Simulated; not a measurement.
# MgBe5: properties of a relaxed candidate

The task, for MgBe5: compute bands, density of states and charges, tighten the relaxation, compute its phonons and see how the gap depends on the functional.

Method: DFT PBE, scalar-relativistic, plane waves, PAW, unless a step names another level.

1 further run of the same task is left out (it didn't finish).

**1. Starting point**

Symmetry: P6/mmm, No. 191, hexagonal system. Conventional cell: a = 4.428 Å, b = 4.428 Å, c = 3.564 Å, α = 90.00°, β = 90.00°, γ = 120.00°. Mg (site symmetry 6/mmm) is surrounded by 18 Be at 2.56 to 2.84 Å. Be (site symmetry -6m2) has 6 Be at 2.19 Å as nearest neighbours. Be (site symmetry mmm) is surrounded by 8 Be at 2.19 to 2.21 Å.

Structure file:

```cif
data_structure
_symmetry_space_group_name_H-M 'P6/mmm'
_symmetry_Int_Tables_number 191
_cell_length_a 4.4281
_cell_length_b 4.4281
_cell_length_c 3.5644
_cell_angle_alpha 90.000
_cell_angle_beta 90.000
_cell_angle_gamma 120.000
_cell_volume 60.53
loop_
_atom_site_label
_atom_site_type_symbol
_atom_site_symmetry_multiplicity
_atom_site_Wyckoff_symbol
_atom_site_fract_x
_atom_site_fract_y
_atom_site_fract_z
_atom_site_occupancy
Mg1 Mg 1 a 0.00000 0.00000 0.00000 1
Be1 Be 2 c 0.33333 0.66667 0.00000 1
Be2 Be 3 g 0.50000 0.00000 0.50000 1
```

The cell was relaxed beforehand at this level, from a database cell with other species swapped in; it is a trial structure. At a tolerance of 0.05 Å it has space group P6/mmm (No. 191); it has 10.09 Å³/atom, an uncorrected energy of +0.07 eV/atom over the elements.

**2. Static run: bands, density of states and charges**

Input file input.yaml:

```yaml
crystal:
  lattice:
    - [4.4281457937, 0.0, 0.0]
    - [-2.2140728969, 3.834886749, 0.0]
    - [0.0, 0.0, 3.5644269069]
  atoms:
    - { symbol: Mg, position: [0.0, 0.0, 0.0] }
    - { symbol: Be, position: [0.3333333333, 0.6666666667, 0.0] }
    - { symbol: Be, position: [0.6666666667, 0.3333333333, 0.0] }
    - { symbol: Be, position: [0.5, 0.0, 0.5] }
    - { symbol: Be, position: [0.5, 0.5, 0.5] }
    - { symbol: Be, position: [0.0, 0.5, 0.5] }
basis:
  ecutwfc: 420
kpoints:
  mp_grid: { grid: [12, 12, 10] }
  band_path:
    path:
      - [[0.0, 0.0, 0.0], [0.5, 0.0, 0.0], [0.33333333, 0.33333333, 0.0], [0.0, 0.0, 0.0], [0.0, 0.0, 0.5], [0.5, 0.0, 0.5], [0.33333333, 0.33333333, 0.5], [0.0, 0.0, 0.5]]
      - [[0.5, 0.0, 0.5], [0.5, 0.0, 0.0]]
      - [[0.33333333, 0.33333333, 0.5], [0.33333333, 0.33333333, 0.0]]
    npoints: 14
hamiltonian:
  xc: pbe
scf:
  occupations: { method: gaussian, width: 0.1 }
  n_extra_bands: 15
output:
  forces: true
  stress: true
  eigenvalues: true
  populations: true
  dos: { projected: true, de: 0.02, nscf_kmesh: { grid: [15, 15, 12] } }
  bader: true
  write_density: true
  write_potential: true
  elf: true
  volumetric_format: npy
```

Command:

```
dft run input.yaml --threads 1 --pin off --max-ram 2048MiB --backend cpu --events-out ev --progress --plain --runs-dir out
```

Log:

```text
Warning: RAYON_NUM_THREADS=1 ignored (pool sized by the plan → 1); use --threads N
scf.n_extra_bands = 15 over 10 filled bands (N_el = 20.0): the run solves 25 bands
Engine: dft, x86_64-unknown-linux-gnu
Pseudopotentials: kind: paw
Pseudopotential: Mg, paw, valence charge 10, recommended cutoff 420 eV (normal), Mg.paw
Pseudopotential: Be, paw, valence charge 2, recommended cutoff 420 eV (normal), Be.paw
Functional definition: PBE
  parameter kappa = 0.804
  parameter beta = 0.06672455060314922
  exchange = pbe_x(kappa = kappa, mu = beta*pi^2/3)
  correlation = pbe_c(beta = beta)
Crystal: 6 atoms, lattice volume = 60.529 Å³
Basis set: ecut = 420 eV, 1181 PW (Γ), exchange–correlation on 60×60×48 points (8 copies of the dense FFT grid, shifted against one another)
Bands: 25, of which v1, the nominal top of the filled ones, is band 10 counted from 1 (9 counted from 0)
Symmetry: 24 space group operations
Space group: P6/mmm (ITA 191), of the structure as read, at distance tolerance 3.9e-5 Å
k-points: 114 of 1440
Non-local potential: Mg, projectors of the file, l = 0: 3, l = 1: 2, l = 2: 1
Non-local potential: Be, projectors of the file, l = 0: 2, l = 1: 2, l = 2: 1
PAW form: soft (Blöchl's): semilocal exchange-correlation on the pseudo side does not see the compensation charge
PAW one-centre angular grid: Mg, 110 points (default); XC on 64 Gauss nodes
PAW one-centre angular grid: Be, 110 points (default); XC on 64 Gauss nodes
Initial density: superposition of atomic densities (neutral atoms: chi_scale 0, normalization atom), corrected by the library's trained network
Initial wavefunctions: pseudopotential atomic-orbital guess
Functional: x = pbe(κ = 0.804, μ = 0.2195149727645171), c = pbe(β = 0.06672455060314922)
SCF iter   1: F=—  HF=-2387.230274 eV  |F-HF|=—  |Δ(HF+E_count)|=         —  Δρ=2.69e-3  dr2=8.72e-3  ethr=1.77e-3  ⟨swp⟩=5.4  Hψ=13995  notcnv=0  defer=252
preconditioner: auto → none  [metal: Δε(μ)=0.011 eV  Ē_g=12.472 eV  σ=0.100 eV  W_gap=0.06  n_scr=8 (ndim 8)  ℏωp=16.5 eV  f_vac=0.000  D(μ)=2.03/eV (n_scr^D=20)  sad-step TF]
SCF iter   2: F=—  HF=-2387.228698 eV  |F-HF|=—  |Δ(HF+E_count)|=   1.58e-3  Δρ=1.78e-3  dr2=4.09e-3  ethr=4.36e-5  ⟨swp⟩=1.0  Hψ=3762  notcnv=0  defer=318
SCF iter   3: F=—  HF=-2387.227379 eV  |F-HF|=—  |Δ(HF+E_count)|=   1.32e-3  Δρ=5.56e-4  dr2=8.12e-5  ethr=2.04e-5  ⟨swp⟩=2.2  Hψ=2603  notcnv=0  defer=318
SCF iter   4: F=—  HF=-2387.227282 eV  |F-HF|=—  |Δ(HF+E_count)|=   9.74e-5  Δρ=1.55e-4  dr2=4.89e-6  ethr=4.06e-7  ⟨swp⟩=2.0  Hψ=2971  notcnv=0  defer=318
SCF iter   5: F=—  HF=-2387.227486 eV  |F-HF|=—  |Δ(HF+E_count)|=   2.04e-4  Δρ=7.07e-5  dr2=2.69e-6  ethr=2.44e-8  ⟨swp⟩=2.0  Hψ=3019  notcnv=0  defer=318
SCF iter   6: F=—  HF=-2387.227484 eV  |F-HF|=—  |Δ(HF+E_count)|=   1.66e-6  Δρ=2.47e-5  dr2=1.47e-7  ethr=1.34e-8  ⟨swp⟩=2.0  Hψ=2819  notcnv=0  defer=318
SCF iter   7: F=-2387.227484 eV  HF=-2387.227484 eV  |F-HF|=2.55e-11  |Δ(HF+E_count)|=   2.05e-7  Δρ=5.39e-7  dr2=2.06e-10  ethr=5.00e-10  ⟨swp⟩=11.5  Hψ=17224  notcnv=0
SCF 1 converged in 7 iterations: F = -2387.227484 eV  dr2 = 2.06e-10
NSCF: frozen V_eff on 129 k-points
NSCF: frozen V_eff on 189 k-points
SCF converged after 7 iterations
Free energy (F): -2387.227484 eV
Harris-Foulkes:  -2387.227484 eV  (|F-HF|=2.55e-11)
Internal energy: -2387.217280 eV  (E = F + TS)
E sigma→0 (E₀):  -2387.222382 eV
Entropy (-TS):   -0.010204 eV (-1.701 meV/atom)
Fermi energy:    7.198518 eV
--- Per-component energies (eV) ---
  E_band       = -311.207456
  E_kinetic    = 177.816702
  E_local      = -1710.493276  (includes V_loc(G=0)·N_el)
  E_nonlocal   = 117.801654
  E_hartree    = 638.827026
  E_xc         = -126.820469
  E_vxc        = -140.052195  (∫ρ·V_xc dr)
  E_paw        = -589.695041  (= ΣΔE_a)
  E_vpaw       = -33.934402  (= ΣTr[D̂ρ^β])
  E_aug_tail   = -0.000011  (compensation charges beyond the density's cutoff)
  E_ewald      = -894.653866
  E_smearing   = -0.010204  (= −TS)
  E_closure    = -0.000000  (closes the sum)
  Σ components = -2387.227484   (vs F -2387.227484, Δ=0.00e0)
--- Forces (eV/Å), atoms counted from 1 ---
  atom   1  Mg     0.00000000    -0.00000000     0.00000000
  atom   2  Be     0.00000000     0.00000000     0.00000000
  atom   3  Be     0.00000000    -0.00000000    -0.00000000
  atom   4  Be    -0.00000000     0.00000000     0.00000000
  atom   5  Be     0.00000000    -0.00000000     0.00000000
  atom   6  Be    -0.00000000     0.00000000     0.00000000
  max |Σ_I F_I| component: 2.31e-18 eV/Å
--- Stress (GPa, compression-positive) ---
        0.017515       0.000000       0.000000
        0.000000       0.017515      -0.000000
        0.000000      -0.000000      -0.022471
  P = ⅓ Tr σ = 0.0042 GPa (0.042 kbar)
--- Band table (eV; the first three rows and the last of 114) ---
  k-point 0: bands = ["-68.3185", "-35.0742", "-35.0742", "-35.0665", "-2.6692", "3.4929", "4.6423", "5.3331", "5.3331", "5.3894", "5.3894", "9.4260", "9.9836", "12.3104", "13.3818", "13.3818", "15.4269", "15.4269", "17.8287", "17.8833", "17.8833", "18.1925", "18.2027", "18.2027", "20.4977"]
  k-point 1: bands = ["-68.3185", "-35.0742", "-35.0742", "-35.0670", "-2.5764", "3.5051", "4.0917", "5.4258", "5.4258", "5.4376", "5.4376", "9.6678", "10.5362", "12.0879", "13.0335", "13.0335", "14.2720", "14.2720", "17.7686", "18.2371", "18.7148", "18.7148", "19.1996", "19.1996", "20.6138"]
  k-point 2: bands = ["-68.3185", "-35.0741", "-35.0741", "-35.0682", "-2.2984", "2.9540", "3.5377", "5.5261", "5.5261", "5.7479", "5.7479", "9.9491", "11.5969", "12.0667", "12.3045", "12.3045", "12.5781", "12.5781", "16.9217", "19.2620", "19.9047", "19.9047", "20.7700", "20.7700", "21.0298"]
  k-point 113: bands = ["-68.3183", "-35.0742", "-35.0742", "-35.0713", "1.5886", "1.5886", "2.0456", "2.0456", "3.2452", "3.5106", "9.5920", "9.5920", "11.8850", "11.8850", "12.2586", "15.4040", "16.7192", "17.6617", "18.8432", "18.8432", "19.6032", "19.9555", "19.9555", "20.2428", "20.2428"]
--- Löwdin populations: 6 sites ---
  site symbol       q [e]
     0     Mg      9.1718
     1     Be      1.3070
     2     Be      1.3070
     3     Be      1.3177
     4     Be      1.3177
     5     Be      1.3177
  spilling = 0.213049 (of n_electrons = 20.000000)
--- Bader charges: 6 sites ---
  site symbol  charge [e]  shift [e] shared [e]
     0     Mg      1.5702     0.0001     1.5475
     1     Be     -0.8117     0.0002    -0.8236
     2     Be     -0.8117     0.0002    -0.8236
     3     Be      0.6584     0.0002     0.0333
     4     Be      0.6584     0.0002     0.0332
     5     Be      0.6584     0.0002     0.0332
  maxima off the nuclei: 2, with 1.9219 electrons
  on the straight line to a nucleus their density falls by 2.2e-3 of itself; PAW files or a low cutoff
  can make one that falls by little (a run on other files and one at a higher cutoff tell): if they did, read the shared
  charge, to which what the maxima have on the atom's side is counted
  estimated error of the sums over rays = 1.1e-3 e
```

Wall time 2.5 min (1 thread of Intel Xeon Platinum 8488C (Sapphire Rapids), shared host); peak memory 0.47 GiB.

Per atom:

```csv
atom,Löwdin electrons
Mg1,9.17
Be2,1.31
Be3,1.31
Be4,1.32
Be5,1.32
Be6,1.32
```

The Löwdin counts miss 4.26 of the 20 electrons, which the atomic orbitals do not span, so they are no charges.

From bands.tsv, the levels nearest the Fermi level at the path's corners, in eV from the Fermi level:

```
point  band 7  band 8  band 9  band 10  band 11  band 12  band 13  band 14
    Γ   -2.56   -1.86   -1.86    -1.81    -1.81     2.23     2.79     5.11
    M   -3.89   -3.57   -1.07     0.50     2.43     2.52     3.46     4.83
    K   -6.45   -0.28   -0.28     0.06     0.06     2.02     4.01     4.57
    Γ   -2.56   -1.86   -1.86    -1.81    -1.81     2.23     2.79     5.11
    A   -3.57   -1.36   -1.36     0.09     0.09     1.93     1.93     3.44
    L   -5.48   -5.17   -2.47    -2.31    -0.38     1.33     5.89     6.57
    H   -5.15   -5.15   -3.95    -3.69     2.39     2.39     4.69     4.69
    A   -3.57   -1.36   -1.36     0.09     0.09     1.93     1.93     3.44
    L   -5.48   -5.17   -2.47    -2.31    -0.38     1.33     5.89     6.57
    M   -3.89   -3.57   -1.07     0.50     2.43     2.52     3.46     4.83
    H   -5.15   -5.15   -3.95    -3.69     2.39     2.39     4.69     4.69
    K   -6.45   -0.28   -0.28     0.06     0.06     2.02     4.01     4.57
```

States per cell in windows of 1 eV, from dos.tsv and pdos.tsv (zero at the Fermi level):

```csv
from,to,total,Mg 3s,Be 2s
-8,-7,0.92,0.09,0.80
-7,-6,1.10,0.11,0.93
-6,-5,1.27,0.18,0.98
-5,-4,1.52,0.23,1.00
-4,-3,1.59,0.20,0.83
-3,-2,2.18,0.14,0.66
-2,-1,1.27,0.03,0.26
-1,0,1.09,0.04,0.23
0,1,1.44,0.03,0.33
1,2,0.70,0.06,0.10
2,3,1.71,0.19,0.38
3,4,1.76,0.07,0.44
4,5,2.18,0.10,0.40
5,6,1.83,0.07,0.22
```

A further 9 or so states lie below the table's range.

Density in a lattice plane of the grid's cell (edges 4.43 and 4.43 Å, at 0.000 of the third edge), which holds Mg and Be.

Ten even steps from '0' (0.07 e/Å³) to '9' (31.42 e/Å³):
```
641000000000000000000147
210000000000000000000123
000000000000000000000000
000000000000000000000000
000000000000000000000000
000000000000000000000000
000000000000000000000000
000000000000000000000000
000000000000000000000000
000000000000000000000000
000000000000000000000000
000000000000000000000000
000000000000000000000000
000000000000000000000000
000000000000000000000000
000000000000000000000000
000000000000000000000000
232100000000000000000001
674100000000000000000014
973000000000000000000037
```
Columns run along the first of these edges and rows up along the second, over one cell in 24 and 20 even steps from the bottom left corner. Atoms in the plane (fractional): Mg at (0.00, 0.00), Be at (0.33, 0.67), Be at (0.67, 0.33).

ELF in the same plane.

Ten even steps from '0' (0.00) to '9' (0.70):
```
355311478899998864113553
552114677888887752013555
321145666555666652012444
112466532112356653101111
245664210001256664210011
677752000001367776433334
888741000002578887665667
998741000025899887666788
999741001368999876556789
998753235789998753235789
998765567899986310014799
988766678899852000014789
876656678887520000014788
643333467776310000025777
211001246665210001246654
111110135665321123566421
344421025666655566654112
555531025778888877641125
335531146889999887411355
235520257899999875202553
```
Columns run along the first of these edges and rows up along the second, over one cell in 24 and 20 even steps from the bottom left corner. Atoms in the plane (fractional): Mg at (0.00, 0.00), Be at (0.33, 0.67), Be at (0.67, 0.33).

Both are smooth fields of the valence electrons: close to the nuclei they are not physical.

Outside the cores ELF peaks at 0.74 between the atoms, 1.2 Å from Be.

(Continued in part 2 of 4.)
